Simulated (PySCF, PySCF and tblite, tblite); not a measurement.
# C₅H₁₀FN: a scan of pseudorotation, part 2 of 4

PySCF and tblite. Atoms count from 0.

## 8. Shieldings, coordinate held at 287.8: PBE0/pcSseg-1

What the job is given:

```
{"job": {"kind": "nmr", "xc": "PBE0", "basis": "pcSseg-1", "every": 2, "pop": false}, "charge": 0, "multiplicity": 1}
C      1.797801    -0.074776    -0.470775
N      0.866936     0.119014     0.627072
C     -0.019701    -1.016471     0.830331
C     -1.178392    -0.843045    -0.167185
C     -1.307301     0.677844    -0.287264
F     -1.333302     1.057211    -1.617493
C     -0.041266     1.233813     0.405459
H      2.446400     0.798021    -0.531606
H      2.416506    -0.944782    -0.255818
H      1.310207    -0.216745    -1.443888
H     -0.399208    -0.962887     1.855150
H      0.514977    -1.956470     0.703081
H     -2.096031    -1.316459     0.172857
H     -0.913539    -1.254039    -1.141366
H     -2.229944     1.075456     0.145599
H      0.422634     2.014303    -0.195693
H     -0.314358     1.651298     1.378763
```

Standard output:

```text
coarse grid: 13784 points
cycle   1  E = -350.5905441936  dE =  8.302e-01  |g| = 5.202e-01  |ddm| = 3.524e+00
cycle   2  E = -350.5682042745  dE =  2.234e-02  |g| = 6.761e-01  |ddm| = 8.844e-01
cycle   3  E = -350.6423879983  dE = -7.418e-02  |g| = 6.726e-02  |ddm| = 4.847e-01
cycle   4  E = -350.6430827949  dE = -6.948e-04  |g| = 2.867e-02  |ddm| = 6.061e-02
cycle   5  E = -350.6432591494  dE = -1.764e-04  |g| = 5.675e-03  |ddm| = 2.444e-02
cycle   6  E = -350.6432658586  dE = -6.709e-06  |g| = 1.047e-03  |ddm| = 6.185e-03
final grid: 132360 points
cycle   7  E = -350.6917582152  dE = -4.748e-05  |g| = 9.337e-03  |ddm| = 3.179e-02
cycle   8  E = -350.6917464851  dE =  1.173e-05  |g| = 1.216e-02  |ddm| = 1.760e-02
cycle   9  E = -350.6917794022  dE = -3.292e-05  |g| = 1.207e-03  |ddm| = 9.681e-03
cycle  10  E = -350.6917796256  dE = -2.235e-07  |g| = 2.974e-04  |ddm| = 9.336e-04
cycle  11  E = -350.6917796395  dE = -1.390e-08  |g| = 4.350e-05  |ddm| = 2.128e-04
cycle  12  E = -350.6917796399  dE = -3.456e-10  |g| = 1.279e-05  |ddm| = 4.913e-05
converged SCF energy = -350.6917796399

GIAO shielding tensors (ppm)
atom      isotropic    diamagn.    paramagn.     s11        s22        s33       span
  0 C      140.545     247.431    -106.887    107.687    129.292    184.655     76.968
  1 N      212.817     321.943    -109.126    164.192    212.895    261.364     97.173
  2 C      128.872     247.474    -118.602     89.570    124.757    172.289     82.719
  3 C      152.356     250.513     -98.157    119.682    153.479    183.907     64.225
  4 C       85.719     244.556    -158.837     45.185     79.635    132.335     87.150
  5 F      358.519     473.736    -115.217    334.314    366.318    374.925     40.610
  6 C      120.603     247.611    -127.009     90.556    119.536    151.715     61.158
  7 H       29.137      29.726      -0.589     24.946     26.528     35.938     10.991
  8 H       29.333      29.882      -0.549     25.056     26.534     36.407     11.351
  9 H       28.962      30.928      -1.966     24.236     27.921     34.728     10.493
 10 H       28.957      30.648      -1.690     23.093     27.668     36.111     13.018
 11 H       28.821      31.008      -2.187     24.392     27.275     34.795     10.402
 12 H       29.754      29.968      -0.214     25.509     27.674     36.079     10.571
 13 H       29.420      30.729      -1.310     26.305     27.547     34.407      8.102
 14 H       26.385      29.862      -3.477     23.376     26.092     29.686      6.310
 15 H       28.775      30.678      -1.903     24.936     27.648     33.740      8.805
 16 H       28.598      30.257      -1.659     23.063     27.607     35.125     12.061
```

It took 9.2 s on 1 thread of AMD EPYC 9R45, shared host; peak memory 0.8 GiB.

Key values: HOMO -6.21 eV, LUMO 1.29 eV; dipole 1.17 D.

## 9. Shieldings, coordinate held at 36.1: PBE0/pcSseg-1

What the job is given:

```
{"job": {"kind": "nmr", "xc": "PBE0", "basis": "pcSseg-1", "every": 2, "pop": false}, "charge": 0, "multiplicity": 1}
C      2.085654     0.011743     0.136973
N      0.695017     0.109315     0.502951
C     -0.052776    -1.143151     0.371820
C     -1.438445    -0.773641    -0.168401
C     -1.488428     0.743812    -0.001244
F     -2.310328     1.333551    -0.933733
C     -0.032337     1.152906    -0.192455
H      2.570512     0.965838     0.337301
H      2.558912    -0.753579     0.750196
H      2.233759    -0.241597    -0.925562
H     -0.118154    -1.608039     1.360650
H      0.452739    -1.846982    -0.302004
H     -2.245013    -1.279160     0.358196
H     -1.521567    -1.003344    -1.231378
H     -1.867853     1.040794     0.981527
H      0.188880     1.186728    -1.273573
H      0.198785     2.127476     0.242219
```

Standard output:

```text
coarse grid: 13784 points
cycle   1  E = -350.5969520270  dE =  8.468e-01  |g| = 5.027e-01  |ddm| = 3.521e+00
cycle   2  E = -350.5803128568  dE =  1.664e-02  |g| = 6.347e-01  |ddm| = 8.993e-01
cycle   3  E = -350.6455378508  dE = -6.522e-02  |g| = 6.243e-02  |ddm| = 4.893e-01
cycle   4  E = -350.6461151619  dE = -5.773e-04  |g| = 2.725e-02  |ddm| = 5.966e-02
cycle   5  E = -350.6462758258  dE = -1.607e-04  |g| = 5.352e-03  |ddm| = 2.544e-02
cycle   6  E = -350.6462814441  dE = -5.618e-06  |g| = 1.906e-03  |ddm| = 6.252e-03
final grid: 132360 points
cycle   7  E = -350.6940082739  dE = -3.835e-05  |g| = 9.844e-03  |ddm| = 2.936e-02
cycle   8  E = -350.6939909192  dE =  1.735e-05  |g| = 1.363e-02  |ddm| = 2.097e-02
cycle   9  E = -350.6940312574  dE = -4.034e-05  |g| = 1.338e-03  |ddm| = 1.212e-02
cycle  10  E = -350.6940315754  dE = -3.180e-07  |g| = 2.041e-04  |ddm| = 1.040e-03
cycle  11  E = -350.6940315822  dE = -6.862e-09  |g| = 4.237e-05  |ddm| = 1.545e-04
cycle  12  E = -350.6940315826  dE = -3.108e-10  |g| = 1.749e-05  |ddm| = 4.622e-05
converged SCF energy = -350.6940315826

GIAO shielding tensors (ppm)
atom      isotropic    diamagn.    paramagn.     s11        s22        s33       span
  0 C      142.169     245.136    -102.967    112.062    130.189    184.254     72.192
  1 N      228.433     324.947     -96.513    151.364    261.029    272.907    121.543
  2 C      132.622     245.972    -113.349     98.202    121.641    178.024     79.822
  3 C      152.022     250.784     -98.762    123.257    156.921    175.887     52.630
  4 C       91.119     245.934    -154.815     47.126     80.531    145.700     98.574
  5 F      392.382     469.625     -77.243    370.126    393.329    413.691     43.564
  6 C      122.976     247.733    -124.756     94.660    115.678    158.591     63.931
  7 H       29.190      29.101       0.089     24.508     26.561     36.501     11.993
  8 H       29.187      29.146       0.041     24.697     26.448     36.414     11.717
  9 H       29.723      29.718       0.005     25.854     27.756     35.559      9.705
 10 H       28.402      30.360      -1.958     23.526     26.598     35.083     11.558
 11 H       29.304      31.036      -1.732     25.057     28.803     34.052      8.996
 12 H       29.533      29.603      -0.071     25.565     27.153     35.881     10.316
 13 H       29.702      30.699      -0.997     26.108     28.356     34.641      8.533
 14 H       26.318      30.210      -3.893     23.285     26.694     28.975      5.690
 15 H       29.343      31.360      -2.017     26.039     28.273     33.716      7.677
 16 H       28.411      30.366      -1.955     24.820     26.710     33.704      8.884
```

Run time: 9.1 s. Hardware: 1 thread of AMD EPYC 9R45, shared host; peak memory 0.8 GiB.

In short: HOMO -6.15 eV, LUMO 1.29 eV; dipole 1.59 D.

## 10. Shieldings, coordinate held at 108: PBE0/pcSseg-1

What the job is given:

```
{"job": {"kind": "nmr", "xc": "PBE0", "basis": "pcSseg-1", "every": 2, "pop": false}, "charge": 0, "multiplicity": 1}
C      2.085846     0.006269     0.291729
N      0.661478     0.030688     0.515398
C     -0.032490    -1.158018     0.052250
C     -1.501681    -0.755170     0.147899
C     -1.487140     0.739592    -0.193567
F     -1.977109     0.950344    -1.468907
C     -0.010792     1.147256    -0.126999
H      2.518583     0.938136     0.652054
H      2.517621    -0.819578     0.854959
H      2.346575    -0.116761    -0.772169
H      0.218177    -2.008117     0.687496
H      0.231252    -1.405348    -0.991180
H     -1.869324    -0.896550     1.162594
H     -2.137274    -1.304059    -0.544111
H     -2.128487     1.332125     0.465170
H      0.347482     1.312767    -1.157172
H      0.151207     2.059721     0.449326
```

Standard output:

```text
coarse grid: 13784 points
cycle   1  E = -350.5985476675  dE =  8.458e-01  |g| = 5.143e-01  |ddm| = 3.525e+00
cycle   2  E = -350.5771870263  dE =  2.136e-02  |g| = 6.660e-01  |ddm| = 8.763e-01
cycle   3  E = -350.6494304630  dE = -7.224e-02  |g| = 6.248e-02  |ddm| = 4.771e-01
cycle   4  E = -350.6500136252  dE = -5.832e-04  |g| = 2.786e-02  |ddm| = 5.839e-02
cycle   5  E = -350.6501814687  dE = -1.678e-04  |g| = 5.069e-03  |ddm| = 2.448e-02
cycle   6  E = -350.6501864506  dE = -4.982e-06  |g| = 1.822e-03  |ddm| = 5.826e-03
final grid: 132360 points
cycle   7  E = -350.6975822279  dE = -4.259e-05  |g| = 9.795e-03  |ddm| = 3.152e-02
cycle   8  E = -350.6975660550  dE =  1.617e-05  |g| = 1.334e-02  |ddm| = 2.012e-02
cycle   9  E = -350.6976051926  dE = -3.914e-05  |g| = 1.322e-03  |ddm| = 1.142e-02
cycle  10  E = -350.6976055010  dE = -3.083e-07  |g| = 2.213e-04  |ddm| = 1.019e-03
cycle  11  E = -350.6976055090  dE = -8.011e-09  |g| = 4.882e-05  |ddm| = 1.673e-04
cycle  12  E = -350.6976055094  dE = -4.270e-10  |g| = 2.033e-05  |ddm| = 5.539e-05
converged SCF energy = -350.6976055094

GIAO shielding tensors (ppm)
atom      isotropic    diamagn.    paramagn.     s11        s22        s33       span
  0 C      143.526     245.228    -101.702    110.695    134.028    185.855     75.160
  1 N      211.719     324.084    -112.365    143.191    231.471    260.496    117.305
  2 C      129.200     247.989    -118.788    100.513    115.690    171.398     70.885
  3 C      148.328     248.618    -100.289    122.178    154.441    168.367     46.189
  4 C       89.439     245.657    -156.218     52.261     81.523    134.532     82.271
  5 F      368.018     472.526    -104.508    326.768    370.019    407.265     80.497
  6 C      119.792     247.808    -128.017     86.882    115.775    156.718     69.836
  7 H       29.141      29.140       0.001     24.532     26.415     36.475     11.943
  8 H       29.064      29.205      -0.140     24.422     26.375     36.395     11.973
  9 H       29.886      29.526       0.360     26.375     27.474     35.809      9.433
 10 H       28.874      30.904      -2.030     24.558     26.789     35.275     10.718
 11 H       29.518      31.431      -1.913     25.534     28.753     34.269      8.736
 12 H       29.541      30.092      -0.552     24.980     27.609     36.034     11.054
 13 H       29.728      29.377       0.351     26.116     27.271     35.797      9.681
 14 H       26.350      29.583      -3.233     23.068     26.023     29.959      6.891
 15 H       29.560      30.976      -1.416     25.567     29.333     33.779      8.212
 16 H       28.207      30.510      -2.303     24.303     26.666     33.652      9.348
```

It took 9.1 s on 1 thread of AMD EPYC 9R45, shared host; peak memory 0.8 GiB.

This run: HOMO -6.34 eV, LUMO 1.36 eV; dipole 1.37 D.

## 11. Shieldings, coordinate held at 179.9: PBE0/pcSseg-1

What the job is given:

```
{"job": {"kind": "nmr", "xc": "PBE0", "basis": "pcSseg-1", "every": 2, "pop": false}, "charge": 0, "multiplicity": 1}
C      2.021467     0.087453    -0.147895
N      0.757170     0.087580     0.551544
C      0.009672    -1.160337     0.392246
C     -1.459096    -0.770592     0.210434
C     -1.372304     0.608658    -0.428703
F     -1.195009     0.490837    -1.796200
C     -0.121589     1.204174     0.214686
H      2.552396     1.010892     0.079265
H      2.618201    -0.749507     0.213109
H      1.911521    -0.002507    -1.239709
H      0.161912    -1.791067     1.272241
H      0.358837    -1.710449    -0.492353
H     -1.962415    -0.681813     1.172072
H     -2.000556    -1.475224    -0.417164
H     -2.270487     1.220062    -0.299839
H      0.363159     1.911050    -0.461689
H     -0.402097     1.731892     1.133138
```

Standard output:

```text
coarse grid: 13784 points
cycle   1  E = -350.5933928321  dE =  8.366e-01  |g| = 5.177e-01  |ddm| = 3.499e+00
cycle   2  E = -350.5686979427  dE =  2.469e-02  |g| = 6.817e-01  |ddm| = 9.253e-01
cycle   3  E = -350.6451718134  dE = -7.647e-02  |g| = 6.550e-02  |ddm| = 5.195e-01
cycle   4  E = -350.6458230967  dE = -6.513e-04  |g| = 2.808e-02  |ddm| = 5.877e-02
cycle   5  E = -350.6459929892  dE = -1.699e-04  |g| = 5.203e-03  |ddm| = 2.479e-02
cycle   6  E = -350.6459984872  dE = -5.498e-06  |g| = 1.269e-03  |ddm| = 5.697e-03
final grid: 132360 points
cycle   7  E = -350.6935208625  dE = -4.292e-05  |g| = 9.056e-03  |ddm| = 3.060e-02
cycle   8  E = -350.6935097395  dE =  1.112e-05  |g| = 1.179e-02  |ddm| = 1.807e-02
cycle   9  E = -350.6935408795  dE = -3.114e-05  |g| = 1.165e-03  |ddm| = 9.990e-03
cycle  10  E = -350.6935411004  dE = -2.209e-07  |g| = 2.507e-04  |ddm| = 9.122e-04
cycle  11  E = -350.6935411104  dE = -1.001e-08  |g| = 4.171e-05  |ddm| = 1.874e-04
cycle  12  E = -350.6935411107  dE = -3.030e-10  |g| = 1.657e-05  |ddm| = 5.463e-05
converged SCF energy = -350.6935411107

GIAO shielding tensors (ppm)
atom      isotropic    diamagn.    paramagn.     s11        s22        s33       span
  0 C      139.447     245.445    -105.999    115.614    120.341    182.385     66.771
  1 N      230.741     323.869     -93.128    146.227    267.607    278.389    132.163
  2 C      129.325     245.287    -115.961     93.487    117.804    176.685     83.198
  3 C      149.162     250.960    -101.799    125.340    150.129    172.016     46.676
  4 C       87.774     243.306    -155.532     59.606     78.328    125.389     65.783
  5 F      370.234     475.609    -105.375    314.145    379.889    416.669    102.524
  6 C      120.667     246.188    -125.522     91.733    118.825    151.442     59.709
  7 H       29.067      29.179      -0.112     24.569     26.321     36.310     11.740
  8 H       29.199      29.163       0.036     24.726     26.361     36.509     11.783
  9 H       29.344      30.087      -0.743     24.691     28.106     35.234     10.543
 10 H       28.283      29.873      -1.590     23.430     26.531     34.889     11.459
 11 H       29.029      31.238      -2.209     24.664     28.489     33.935      9.271
 12 H       29.912      30.685      -0.774     25.296     27.587     36.851     11.555
 13 H       29.493      29.789      -0.296     26.023     26.715     35.741      9.719
 14 H       26.670      29.513      -2.843     22.697     26.564     30.748      8.051
 15 H       28.845      30.600      -1.755     24.759     28.103     33.672      8.914
 16 H       28.328      30.189      -1.861     23.163     26.779     35.043     11.880
```

It took 9.2 s on 1 thread of AMD EPYC 9R45, shared host; peak memory 0.8 GiB.

This run: HOMO -5.94 eV, LUMO 1.37 eV; dipole 0.97 D.

## 12. Shieldings, coordinate held at 252.2: PBE0/pcSseg-1

What the job is given:

```
{"job": {"kind": "nmr", "xc": "PBE0", "basis": "pcSseg-1", "every": 2, "pop": false}, "charge": 0, "multiplicity": 1}
C      1.812983     0.001829    -0.470649
N      0.860741     0.107975     0.621696
C      0.013984    -1.069368     0.762771
C     -1.287918    -0.820207    -0.038808
C     -1.236860     0.665900    -0.397432
F     -0.969092     0.831356    -1.745177
C     -0.073216     1.206772     0.448885
H      2.412469     0.910912    -0.497243
H      2.475567    -0.839202    -0.272082
H      1.344789    -0.140116    -1.452149
H     -0.224471    -1.179857     1.825290
H      0.542227    -1.963152     0.435580
H     -2.171096    -1.053855     0.550977
H     -1.314214    -1.411818    -0.953261
H     -2.177227     1.197266    -0.222705
H      0.405517     2.066532    -0.017246
H     -0.457143     1.495428     1.431346
```

Standard output:

```text
coarse grid: 13784 points
cycle   1  E = -350.5918477519  dE =  8.290e-01  |g| = 5.171e-01  |ddm| = 3.518e+00
cycle   2  E = -350.5688430925  dE =  2.300e-02  |g| = 6.752e-01  |ddm| = 8.864e-01
cycle   3  E = -350.6432130202  dE = -7.437e-02  |g| = 6.825e-02  |ddm| = 4.938e-01
cycle   4  E = -350.6439211119  dE = -7.081e-04  |g| = 2.871e-02  |ddm| = 6.039e-02
cycle   5  E = -350.6440974332  dE = -1.763e-04  |g| = 5.634e-03  |ddm| = 2.460e-02
cycle   6  E = -350.6441039928  dE = -6.560e-06  |g| = 1.030e-03  |ddm| = 6.077e-03
final grid: 132360 points
cycle   7  E = -350.6927276296  dE = -4.287e-05  |g| = 8.942e-03  |ddm| = 2.936e-02
cycle   8  E = -350.6927167339  dE =  1.090e-05  |g| = 1.165e-02  |ddm| = 1.696e-02
cycle   9  E = -350.6927469926  dE = -3.026e-05  |g| = 1.098e-03  |ddm| = 9.350e-03
cycle  10  E = -350.6927471774  dE = -1.848e-07  |g| = 2.780e-04  |ddm| = 8.645e-04
cycle  11  E = -350.6927471894  dE = -1.205e-08  |g| = 3.818e-05  |ddm| = 1.946e-04
cycle  12  E = -350.6927471897  dE = -2.495e-10  |g| = 1.422e-05  |ddm| = 4.499e-05
converged SCF energy = -350.6927471897

GIAO shielding tensors (ppm)
atom      isotropic    diamagn.    paramagn.     s11        s22        s33       span
  0 C      139.072     247.261    -108.189    106.605    126.698    183.914     77.309
  1 N      214.390     321.840    -107.450    160.885    217.708    264.577    103.692
  2 C      129.869     246.585    -116.716     90.303    124.409    174.895     84.592
  3 C      151.241     250.139     -98.898    122.090    151.300    180.332     58.241
  4 C       85.897     243.828    -157.931     52.653     77.739    127.299     74.646
  5 F      354.578     475.133    -120.555    303.622    373.957    386.155     82.533
  6 C      120.718     247.717    -126.999     91.780    122.049    148.326     56.545
  7 H       29.229      29.778      -0.549     25.123     26.385     36.178     11.055
  8 H       29.310      29.871      -0.561     24.916     26.647     36.367     11.451
  9 H       28.902      30.829      -1.928     23.760     28.346     34.599     10.839
 10 H       28.701      30.201      -1.500     22.456     27.653     35.996     13.540
 11 H       28.751      30.964      -2.213     24.290     27.676     34.286      9.995
 12 H       29.858      30.088      -0.229     25.012     27.944     36.619     11.606
 13 H       29.409      30.041      -0.632     25.914     27.238     35.073      9.159
 14 H       26.452      29.745      -3.293     22.836     26.134     30.385      7.549
 15 H       28.636      30.768      -2.132     24.651     27.177     34.080      9.429
 16 H       29.019      30.587      -1.567     23.626     27.390     36.042     12.416
```

Wall time 9.2 s (1 thread of AMD EPYC 9R45, shared host); peak memory 0.8 GiB.

Key values: HOMO -6.15 eV, LUMO 1.29 eV; dipole 1.16 D.

## 13. Shieldings, coordinate held at 323.8: PBE0/pcSseg-1

What the job is given:

```
{"job": {"kind": "nmr", "xc": "PBE0", "basis": "pcSseg-1", "every": 2, "pop": false}, "charge": 0, "multiplicity": 1}
C      1.917164    -0.096639    -0.314166
N      0.819187     0.120196     0.607810
C     -0.060749    -1.035656     0.743634
C     -1.207477    -0.824710    -0.247627
C     -1.422321     0.682566    -0.145957
F     -1.857957     1.212500    -1.343117
C     -0.034618     1.244260     0.226615
H      2.543724     0.793937    -0.323894
H      2.518283    -0.929620     0.046966
H      1.594984    -0.310270    -1.343301
H     -0.454723    -1.040634     1.765866
H      0.484040    -1.963126     0.576394
H     -2.097722    -1.399592    -0.004574
H     -0.893412    -1.069541    -1.263353
H     -2.187032     0.944935     0.592505
H      0.378227     1.786036    -0.627126
H     -0.112001     1.937546     1.069501
```

Standard output:

```text
coarse grid: 13784 points
cycle   1  E = -350.5899675857  dE =  8.333e-01  |g| = 5.161e-01  |ddm| = 3.510e+00
cycle   2  E = -350.5702827572  dE =  1.968e-02  |g| = 6.613e-01  |ddm| = 9.064e-01
cycle   3  E = -350.6411245112  dE = -7.084e-02  |g| = 6.598e-02  |ddm| = 4.907e-01
cycle   4  E = -350.6417900805  dE = -6.656e-04  |g| = 2.821e-02  |ddm| = 6.172e-02
cycle   5  E = -350.6419616896  dE = -1.716e-04  |g| = 5.603e-03  |ddm| = 2.522e-02
cycle   6  E = -350.6419682016  dE = -6.512e-06  |g| = 1.354e-03  |ddm| = 6.391e-03
final grid: 132360 points
cycle   7  E = -350.6892816041  dE = -3.972e-05  |g| = 9.366e-03  |ddm| = 2.982e-02
cycle   8  E = -350.6892691054  dE =  1.250e-05  |g| = 1.227e-02  |ddm| = 1.848e-02
cycle   9  E = -350.6893030156  dE = -3.391e-05  |g| = 1.259e-03  |ddm| = 1.039e-02
cycle  10  E = -350.6893032723  dE = -2.566e-07  |g| = 2.255e-04  |ddm| = 1.005e-03
cycle  11  E = -350.6893032802  dE = -7.965e-09  |g| = 3.925e-05  |ddm| = 1.678e-04
cycle  12  E = -350.6893032805  dE = -2.751e-10  |g| = 1.424e-05  |ddm| = 4.415e-05
converged SCF energy = -350.6893032805

GIAO shielding tensors (ppm)
atom      isotropic    diamagn.    paramagn.     s11        s22        s33       span
  0 C      138.135     246.518    -108.383    104.931    126.205    183.270     78.339
  1 N      222.178     323.208    -101.030    154.542    235.373    276.618    122.076
  2 C      130.354     247.154    -116.800     92.107    124.082    174.873     82.766
  3 C      153.263     250.003     -96.739    125.260    155.694    178.835     53.575
  4 C       85.688     245.415    -159.726     39.495     80.752    136.818     97.324
  5 F      379.415     471.467     -92.053    356.345    377.113    404.786     48.441
  6 C      123.027     246.829    -123.802     88.274    119.226    161.581     73.306
  7 H       29.159      29.482      -0.323     24.864     26.638     35.975     11.111
  8 H       29.267      29.589      -0.321     24.942     26.493     36.367     11.425
  9 H       29.013      30.639      -1.627     24.527     27.660     34.852     10.325
 10 H       28.660      30.643      -1.983     23.057     27.435     35.487     12.430
 11 H       29.034      31.129      -2.095     24.670     27.756     34.675     10.005
 12 H       29.968      29.913       0.055     26.091     27.430     36.383     10.291
 13 H       29.559      30.895      -1.336     26.398     28.275     34.005      7.607
 14 H       26.299      30.070      -3.771     23.601     26.225     29.071      5.470
 15 H       29.157      30.933      -1.776     25.043     28.813     33.614      8.571
 16 H       28.041      29.786      -1.745     23.035     27.207     33.882     10.846
```

Run time: 9.2 s. Hardware: 1 thread of AMD EPYC 9R45, shared host; peak memory 0.8 GiB.

Key values: HOMO -6.10 eV, LUMO 1.28 eV; dipole 1.23 D.

[end of part 2 of 4]
